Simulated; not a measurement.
# C2H5Al2F: geometry optimisation from a Python script

A script is to give a geometry optimisation; the system is C2H5Al2F. SMILES: [F][Al]1[CH2][AlH][CH2]1.

Program: an electronic-structure code, driven from Python. Level of theory: PBE/cc-pVDZ. These are calculated values, not measurements.

## 1. The system

Bond lengths: F1–Al2 1.766 Å, Al2–C3 1.959 Å, C3–Al4 1.994 Å, Al2–C5 1.972 Å, Al4–C5 2.057 Å, C3–H6 1.135 Å, C3–H7 1.117 Å, Al4–H8 1.576 Å, C5–H9 1.127 Å, C5–H10 1.119 Å. Angles (14 of 18 angles, heavy atoms first): F1–Al2–C3 136.6°, F1–Al2–C5 140.3°, C3–Al2–C5 83.1°, Al2–C3–Al4 99.7°, C3–Al4–C5 80.1°, Al2–C5–Al4 97.1°, Al2–C3–H6 113.0°, Al2–C3–H7 115.2°, Al4–C3–H6 108.2°, Al4–C3–H7 111.0°, C3–Al4–H8 142.3°, C5–Al4–H8 137.5°, Al2–C5–H9 115.0°, Al2–C5–H10 114.1°.

No structure file is read: the coordinates are typed or built in the script.

## 2. Script

opt.py

```python
"""Geometry optimisation of C2H5Al2F."""

import warnings

import dft as az
import numpy as np

warnings.simplefilter("ignore", az.DeckWarning)

geometry = (
    az.Crystal.molecule()
    .atom("F", [-1.6201, -0.1953, -2.805])
    .atom("Al", [-0.7578, -0.0738, -1.2687])
    .atom("C", [0.9842, -0.6295, -0.5669])
    .atom("Al", [0.8347, 0.0712, 1.2942])
    .atom("C", [-1.0099, 0.6133, 0.5629])
    .atom("H", [1.8535, -0.1058, -1.0749])
    .atom("H", [1.1677, -1.7311, -0.5662])
    .atom("H", [1.6099, 0.148, 2.6646])
    .atom("H", [-1.8451, 0.128, 1.1426])
    .atom("H", [-1.134, 1.724, 0.6205])
)

job = (
    geometry.calculation()
    .basis(gaussian="cc-pVDZ")
    .functional("pbe")
    .scf(lower_state_search="standard")
)
symbols = [site.symbol for site in geometry.cartesian_sites]
start = np.array([site.position_ang for site in geometry.cartesian_sites], dtype=float)
summary = job.relax(force_tolerance=0.005, max_steps=100).run(threads=1, pin="off").report
end = np.array(summary["positions_ang"])

for key in ("converged", "free_energy_ev", "reference_energy_ev", "n_frozen", "n_occupied", "n_virtual"):
    print(f"{key:22s} {summary[key]}")

print("final positions (A) and the move of each atom")
for symbol, xyz, old in zip(symbols, end, start):
    print(f"{symbol:2s} {xyz[0]:10.5f} {xyz[1]:10.5f} {xyz[2]:10.5f}   {np.linalg.norm(xyz - old):7.4f}")

charges = summary["charge_distribution"]
print("dipole moment", round(4.803205 * float(np.linalg.norm(charges["dipole_moment_e_ang"])), 3), "D")
print("Mulliken:", [(s, round(q, 3)) for s, q in zip(symbols, charges["mulliken_charges_e"])])
```

## 3. What the engine is handed

The package turns the script's settings into the engine's input:

```yaml
crystal:
  periodic: [false, false, false]
  atoms:
    - { symbol: F, position_ang: [-1.6201, -0.1953, -2.805] }
    - { symbol: Al, position_ang: [-0.7578, -0.0738, -1.2687] }
    - { symbol: C, position_ang: [0.9842, -0.6295, -0.5669] }
    - { symbol: Al, position_ang: [0.8347, 0.0712, 1.2942] }
    - { symbol: C, position_ang: [-1.0099, 0.6133, 0.5629] }
    - { symbol: H, position_ang: [1.8535, -0.1058, -1.0749] }
    - { symbol: H, position_ang: [1.1677, -1.7311, -0.5662] }
    - { symbol: H, position_ang: [1.6099, 0.148, 2.6646] }
    - { symbol: H, position_ang: [-1.8451, 0.128, 1.1426] }
    - { symbol: H, position_ang: [-1.134, 1.724, 0.6205] }
basis:
  gaussian:
    orbitals: cc-pVDZ
hamiltonian:
  xc: pbe
scf:
  lower_state_search: standard
relax:
  f_tol: 0.005
  max_steps: 100
```

## 4. Running it

Launch:

```
python opt.py
```

Standard output:

```text
converged              True
free_energy_ev         -18054.61838110664
reference_energy_ev    -18054.61838110664
n_frozen               0
n_occupied             [26, 26]
n_virtual              [77, 77]
final positions (A) and the move of each atom
F    -1.56281   -0.19118   -2.58510    0.2273
Al   -0.67147   -0.08127   -1.12724    0.1659
C     1.08900   -0.81241   -0.59185    0.2123
Al    0.70455    0.05430    1.16955    0.1810
C    -1.05999    0.80765    0.59996    0.2041
H     1.85010   -0.15477   -1.09277    0.0522
H     1.43698   -1.85231   -0.74490    0.3452
H     1.52128    0.11912    2.55357    0.1450
H    -1.85434    0.19538    1.10372    0.0783
H    -1.37020    1.86449    0.71816    0.2917
dipole moment 1.71 D
Mulliken: [('F', -0.313), ('Al', 0.437), ('C', -0.309), ('Al', 0.32), ('C', -0.313), ('H', 0.071), ('H', 0.046), ('H', -0.058), ('H', 0.07), ('H', 0.048)]
```

Run time: 45 s. Hardware: 1 thread of Arm Neoverse V2, shared host; peak memory 0.22 GiB.

Lines on the test bed's own set-up are left out of the output.

## 5. Size and end state of the run

The report of the run holds:

```csv
item,value
SCF cycles in all,109
orbitals,103
total energy (eV),-18054.61838
```

## 6. The relaxation, step by step

Step by step:

```csv
step,E - E(step 1) (eV),largest force component (eV/Å)
1,0.0000,2.3605
2,-0.9723,0.7877
3,-0.9912,0.5002
4,-1.0139,0.1660
5,-1.0170,0.0326
6,-1.0172,0.0239
7,-1.0178,0.0372
8,-1.0209,0.0501
9,-1.0209,0.0497
10,-1.0211,0.0526
11,-1.0212,0.0031
```

Step 1 is the start.

Before: Bond lengths: F1–Al2 1.766 Å, Al2–C3 1.959 Å, C3–Al4 1.994 Å, Al2–C5 1.972 Å, Al4–C5 2.057 Å, C3–H6 1.135 Å, C3–H7 1.117 Å, Al4–H8 1.576 Å, C5–H9 1.127 Å, C5–H10 1.119 Å. Angles (14 of 18 angles, heavy atoms first): F1–Al2–C3 136.6°, F1–Al2–C5 140.3°, C3–Al2–C5 83.1°, Al2–C3–Al4 99.7°, C3–Al4–C5 80.1°, Al2–C5–Al4 97.1°, Al2–C3–H6 113.0°, Al2–C3–H7 115.2°, Al4–C3–H6 108.2°, Al4–C3–H7 111.0°, C3–Al4–H8 142.3°, C5–Al4–H8 137.5°, Al2–C5–H9 115.0°, Al2–C5–H10 114.1°.

After: Bond lengths: F1–Al2 1.712 Å, Al2–C3 1.980 Å, C3–Al4 2.000 Å, Al2–C5 1.981 Å, Al4–C5 2.001 Å, C3–H6 1.124 Å, C3–H7 1.107 Å, Al4–H8 1.608 Å, C5–H9 1.122 Å, C5–H10 1.108 Å. Angles (14 of 18 angles, heavy atoms first): F1–Al2–C3 132.0°, F1–Al2–C5 132.0°, C3–Al2–C5 96.0°, Al2–C3–Al4 84.7°, C3–Al4–C5 94.7°, Al2–C5–Al4 84.6°, Al2–C3–H6 105.4°, Al2–C3–H7 126.1°, Al4–C3–H6 105.6°, Al4–C3–H7 126.1°, C3–Al4–H8 132.7°, C5–Al4–H8 132.6°, Al2–C5–H9 106.6°, Al2–C5–H10 125.2°.

## 7. Outcome

```
                    quantity           value
                total energy  -18054.6184 eV
               dipole moment          1.71 D
     moves of the relaxation              10
               energy gained        1.021 eV
last largest force component     0.0031 eV/Å
```

What this shows: The relaxation took 10 moves; the largest shift is 0.345 Å, of atom 7 (H). Caveats:
- The end point is the stationary point reached from this start; no frequency run checks that it is a minimum, and the basis set is modest.
